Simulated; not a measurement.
# BCl2H3S: reaction (ligand exchange), part 3 of 3

Aim: the minimum-energy path and barrier of the reaction (ligand exchange). The ends are relaxed first, then joined by a nudged elastic band. Meant to form: B1–S5, H7–H2; to break: B1–H2, H7–S5. The start is a guess near the saddle point, from which both ends are pulled out.

RKS PBE/def2-SVP.

## Step 8: Nudged elastic band

crystal.atoms is end A as relaxed above, and neb.final_atoms is end B, turned to lie on A. With 5 inner images the band has 7 in all. The start path is listed, through a guess of the saddle.

File input.yaml:

```yaml
crystal:
  periodic: [false, false, false]
  atoms:
    - { symbol: B, position_ang: [0.070871, 0.026965, 0.057963] }
    - { symbol: H, position_ang: [0.287798, 0.702398, 1.045322] }
    - { symbol: Cl, position_ang: [1.382383, 0.006876, -1.198918] }
    - { symbol: Cl, position_ang: [-1.637072, 0.060326, -0.557676] }
    - { symbol: S, position_ang: [0.342746, -1.931995, 0.951113] }
    - { symbol: H, position_ang: [-0.159877, -2.669614, -0.082454] }
    - { symbol: H, position_ang: [-0.82285, -2.032155, 1.65795] }
basis:
  gaussian: { orbitals: def2-SVP }
hamiltonian:
  xc: pbe
neb:
  order_check: false
  images: 5
  f_tol: 0.03
  max_iterations: 60
  final_atoms:
    - { symbol: B, position_ang: [0.13561246, -0.70706129, -0.87759804] }
    - { symbol: H, position_ang: [-0.32508932, 0.16742948, 2.91300657] }
    - { symbol: Cl, position_ang: [1.48246491, 0.37704107, -1.21287994] }
    - { symbol: Cl, position_ang: [-1.50509667, -0.22660366, -1.31044409] }
    - { symbol: S, position_ang: [0.51578326, -2.28550853, -0.09184034] }
    - { symbol: H, position_ang: [-0.7690706, -2.73668064, -0.0420102] }
    - { symbol: H, position_ang: [-0.07060505, -0.42581544, 2.49506604] }
  initial_path:
    images:
      - { positions_ang: [[0.070871, 0.026965, 0.057963], [0.287798, 0.702398, 1.045322], [1.382383, 0.006876, -1.198918], [-1.637072, 0.060326, -0.557676], [0.342746, -1.931995, 0.951113], [-0.159877, -2.669614, -0.082454], [-0.82285, -2.032155, 1.65795]] }
      - { positions_ang: [[0.02600769, 0.01934086, 0.03935734], [0.18396704, 0.46805458, 1.21075419], [1.42780722, 0.0433736, -1.12226782], [-1.65619274, 0.00605832, -0.66715182], [0.29060412, -1.97576486, 0.86078763], [-0.28538736, -2.75329797, -0.1076684], [-0.52280697, -1.64496354, 1.65948889]] }
      - { positions_ang: [[-0.01885562, 0.01171672, 0.02075168], [0.08013608, 0.23371117, 1.37618638], [1.47323143, 0.07987121, -1.04561764], [-1.67531349, -0.04820936, -0.77662764], [0.23846225, -2.01953472, 0.77046225], [-0.41089772, -2.83698194, -0.1328828], [-0.22276394, -1.25777207, 1.66102777]] }
      - { positions_ang: [[-0.06371893, 0.00409258, 0.00214602], [-0.02369488, -0.00063225, 1.54161857], [1.51865565, 0.11636881, -0.96896746], [-1.69443423, -0.10247704, -0.88610346], [0.18632037, -2.06330459, 0.68013688], [-0.53640807, -2.92066591, -0.15809721], [0.07727909, -0.87058061, 1.66256666]] }
      - { positions_ang: [[0.00272487, -0.23295871, -0.291102], [-0.12415969, 0.05538833, 1.99874791], [1.50659207, 0.20325957, -1.05027162], [-1.63132171, -0.14385258, -1.02755034], [0.29614133, -2.13737257, 0.42281114], [-0.61396225, -2.85933748, -0.11940154], [0.02798438, -0.72232555, 1.94006645]] }
      - { positions_ang: [[0.06916867, -0.47001, -0.58435002], [-0.2246245, 0.11140891, 2.45587724], [1.49452849, 0.29015032, -1.13157578], [-1.56820919, -0.18522812, -1.16899721], [0.4059623, -2.21144055, 0.1654854], [-0.69151642, -2.79800906, -0.08070587], [-0.02131034, -0.57407049, 2.21756625]] }
      - { positions_ang: [[0.13561246, -0.70706129, -0.87759804], [-0.32508932, 0.16742948, 2.91300657], [1.48246491, 0.37704107, -1.21287994], [-1.50509667, -0.22660366, -1.31044409], [0.51578326, -2.28550853, -0.09184034], [-0.7690706, -2.73668064, -0.0420102], [-0.07060505, -0.42581544, 2.49506604]] }
```

Started as:

```bash
dft run input.yaml --threads 1 --pin off --max-ram 2048MiB --backend cpu --events-out ev --progress --plain --runs-dir out
```

What it wrote (excerpt; [...] marks lines left out):

```text
Warning: RAYON_NUM_THREADS=1 ignored (pool sized by the plan → 1); use --threads N
[...]
Functional definition: PBE
[...]
923 factors; their error is unknown
[...]
mean field -36579.87296640 eV, -1344.2855367867 hartree, gradient 3.5e-5 eV, S^2 0.000000; 0 other end points of the search recorded, 0 dependent functions left out
[...]
reference -36579.87299514 eV, -1344.2855378431 hartree; 29, 29 occupied and 54, 54 virtual orbitals, 923 factors
923 factors; their error is unknown
[...]
Atom 3 at    -1.568179    -0.084287    -0.824232 Å, force    -0.001355    -0.000425     0.000196 eV/Å
Atom 4 at     0.449277    -2.301290     0.329638 Å, force    -0.000723    -0.001696     0.000923 eV/Å
Atom 5 at    -0.852885    -2.699665     0.415690 Å, force     0.000601     0.000830    -0.000152 eV/Å
Atom 6 at     0.090247    -0.972591     1.291270 Å, force    -0.000528    -0.001121     0.000214 eV/Å
Dipole moment:    -0.162657    -0.301055     0.396509 e Å
this run last wrote the band of iteration 19 to <dir>
```

Run time: 4.2 min. Hardware: 1 thread of Arm Neoverse V1, shared host; peak memory 0.12 GiB.

## Step 9: What the band shows

The 5 inner images lie between the fixed ends 0 and 6. Energy is taken from image 0, and the path length is the program's own coordinate along the band.

```
image  path (Å)  energy (eV)  B1–S5 (Å)  H7–H2 (Å)  B1–H2 (Å)  H7–S5 (Å)  band force (eV/Å)
    0     0.000       0.0000       2.17       3.01       1.22       1.37                  -
    1     1.022       0.0561       2.35       2.69       1.21       1.36              0.002
    2     2.043       0.1455       2.33       2.15       1.21       1.36              0.017
   3*     3.065       0.7999       2.04       1.08       1.33       1.68              0.004
    4     3.997      -0.0630       1.82       0.77       2.25       2.45              0.004
    5     4.930      -0.3834       1.81       0.77       3.08       3.08              0.004
    6     5.863      -0.4062       1.80       0.77       3.92       3.24                  -
```

The star marks the climbing image.

image, energy (eV) and a bar:
```
        0      0.000 ##########
        1      0.056 ############
        2      0.145 ##############
        3      0.800 ##############################
        4     -0.063 #########
        5     -0.383 #
        6     -0.406
```

How the highest energy settled:

```
iteration  highest image above image 0 (eV)  largest band force (eV/Å)
        1                            3.1410                      5.744
        3                            1.1681                      2.549
        5                            0.7880                      0.799
        7                            0.7968                      1.437
        9                            0.8367                      0.291
       11                            0.8050                      0.202
       13                            0.8013                      0.113
       15                            0.8000                      0.103
       17                            0.7999                      0.045
       19                            0.7999                      0.017
```

The band as a trajectory file:

```xyz
7
image=0 dE=0.0000
B     0.071    0.027    0.058
H     0.288    0.702    1.045
Cl    1.382    0.007   -1.199
Cl   -1.637    0.060   -0.558
S     0.343   -1.932    0.951
H    -0.160   -2.670   -0.082
H    -0.823   -2.032    1.658
7
image=1 dE=0.0561
B     0.058    0.065   -0.032
H     0.061    0.567    1.072
Cl    1.510    0.317   -1.057
Cl   -1.537   -0.027   -0.871
S     0.384   -2.125    0.748
H    -0.693   -2.667    0.111
H    -0.320   -1.967    1.903
7
image=2 dE=0.1455
B    -0.041   -0.008   -0.050
H    -0.217    0.314    1.108
Cl    1.523    0.485   -0.777
Cl   -1.511   -0.042   -1.083
S     0.368   -2.245    0.467
H    -0.933   -2.651    0.502
H     0.274   -1.691    1.705
7
image=3 dE=0.7999
B     0.010   -0.336    0.002
H    -0.160    0.073    1.254
Cl    1.495    0.484   -0.595
Cl   -1.568   -0.084   -0.824
S     0.449   -2.301    0.330
H    -0.853   -2.700    0.416
H     0.090   -0.973    1.291
7
image=4 dE=-0.0630
B     0.095   -0.628   -0.401
H    -0.216    0.124    1.702
Cl    1.456    0.468   -0.641
Cl   -1.542   -0.094   -0.802
S     0.484   -2.352    0.049
H    -0.808   -2.734    0.261
H    -0.006   -0.621    1.705
7
image=5 dE=-0.3834
B     0.121   -0.701   -0.644
H    -0.308    0.252    2.256
Cl    1.470    0.403   -0.896
Cl   -1.531   -0.139   -0.900
S     0.512   -2.386   -0.129
H    -0.780   -2.807   -0.024
H    -0.019   -0.459    2.211
7
image=6 dE=-0.4062
B     0.136   -0.707   -0.878
H    -0.325    0.167    2.913
Cl    1.482    0.377   -1.213
Cl   -1.505   -0.227   -1.310
S     0.516   -2.286   -0.092
H    -0.769   -2.737   -0.042
H    -0.071   -0.426    2.495
```

## Step 10: The band again, with other settings

crystal.atoms and neb.final_atoms are the typed geometries, not the relaxed ends. With 5 inner images the band has 7 in all. The start path is listed, through a guess of the saddle.

File input.yaml:

```yaml
crystal:
  periodic: [false, false, false]
  atoms:
    - { symbol: B, position_ang: [0.0, 0.0, 0.0] }
    - { symbol: H, position_ang: [0.0, 0.0, 1.54] }
    - { symbol: Cl, position_ang: [1.6108, 0.0, -0.93] }
    - { symbol: Cl, position_ang: [-1.6108, 0.0, -0.93] }
    - { symbol: S, position_ang: [0.0915, -2.0763, 0.6906] }
    - { symbol: H, position_ang: [-0.666, -2.8867, -0.1635] }
    - { symbol: H, position_ang: [0.0385, -0.8742, 1.6662] }
basis:
  gaussian: { orbitals: def2-SVP }
hamiltonian:
  xc: pbe
neb:
  order_check: false
  images: 5
  f_tol: 0.03
  max_iterations: 60
  final_atoms:
    - { symbol: B, position_ang: [0.0, 0.0, 0.0] }
    - { symbol: H, position_ang: [0.0, 0.0, 1.54] }
    - { symbol: Cl, position_ang: [1.6108, 0.0, -0.93] }
    - { symbol: Cl, position_ang: [-1.6108, 0.0, -0.93] }
    - { symbol: S, position_ang: [0.0915, -2.0763, 0.6906] }
    - { symbol: H, position_ang: [-0.666, -2.8867, -0.1635] }
    - { symbol: H, position_ang: [0.0385, -0.8742, 1.6662] }
  initial_path:
    images:
      - { positions_ang: [[0.0, 0.0, 0.0], [0.0, 0.0, 1.54], [1.6108, 0.0, -0.93], [-1.6108, 0.0, -0.93], [0.0915, -2.0763, 0.6906], [-0.666, -2.8867, -0.1635], [0.0385, -0.8742, 1.6662]] }
      - { positions_ang: [[0.0, 0.0, 0.0], [0.0, 0.0, 1.54], [1.6108, 0.0, -0.93], [-1.6108, 0.0, -0.93], [0.0915, -2.0763, 0.6906], [-0.666, -2.8867, -0.1635], [0.0385, -0.8742, 1.6662]] }
      - { positions_ang: [[0.0, 0.0, 0.0], [0.0, 0.0, 1.54], [1.6108, 0.0, -0.93], [-1.6108, 0.0, -0.93], [0.0915, -2.0763, 0.6906], [-0.666, -2.8867, -0.1635], [0.0385, -0.8742, 1.6662]] }
      - { positions_ang: [[0.0, 0.0, 0.0], [0.0, 0.0, 1.54], [1.6108, 0.0, -0.93], [-1.6108, 0.0, -0.93], [0.0915, -2.0763, 0.6906], [-0.666, -2.8867, -0.1635], [0.0385, -0.8742, 1.6662]] }
      - { positions_ang: [[0.0, 0.0, 0.0], [0.0, 0.0, 1.54], [1.6108, 0.0, -0.93], [-1.6108, 0.0, -0.93], [0.0915, -2.0763, 0.6906], [-0.666, -2.8867, -0.1635], [0.0385, -0.8742, 1.6662]] }
      - { positions_ang: [[0.0, 0.0, 0.0], [0.0, 0.0, 1.54], [1.6108, 0.0, -0.93], [-1.6108, 0.0, -0.93], [0.0915, -2.0763, 0.6906], [-0.666, -2.8867, -0.1635], [0.0385, -0.8742, 1.6662]] }
      - { positions_ang: [[0.0, 0.0, 0.0], [0.0, 0.0, 1.54], [1.6108, 0.0, -0.93], [-1.6108, 0.0, -0.93], [0.0915, -2.0763, 0.6906], [-0.666, -2.8867, -0.1635], [0.0385, -0.8742, 1.6662]] }
```

Started as:

```bash
dft run input.yaml --threads 1 --pin off --max-ram 2048MiB --backend cpu --events-out ev --progress --plain --runs-dir out
```

What it wrote:

```text
Error: invalid value for `neb.final_atoms`: is identical to crystal.atoms — the two endpoints must differ for a path to exist
```

It took 0.03 s on 1 thread of Arm Neoverse V1, shared host; peak memory 0.031 GiB.

The input was refused before any calculation.

## Step 11: Summary of results

This closing draws on all 3 parts.

| quantity | value |
| --- | --- |
| end A | 27 moves, 0.182 eV lower |
| end B | 20 moves, 0.278 eV lower |
| first band: barrier forwards | 0.800 eV |
| first band: barrier backwards | 1.206 eV |
| first band: second end relative to first | -0.406 eV |
| first band: highest image | 3 of 0 to 6, climbing |
| first band: band iterations | 19 |
| pieces at the ends | BCl2H3S → BCl2HS + H2 |
| second band | refused |

What this shows: In the first band: along this path the system climbs 0.80 eV from the first end (31 kT at 300 K). Going back costs 1.21 eV, since the second end is 0.41 eV below the first. The input switches the test of curvatures off, so the top was not shown to be a first-order saddle. By distance, end A alone has B1–H2, S5–H7 and end B alone has H2–H7. These are electronic energies, with no zero-point or thermal terms. Semilocal functionals tend to give barriers that are too low.
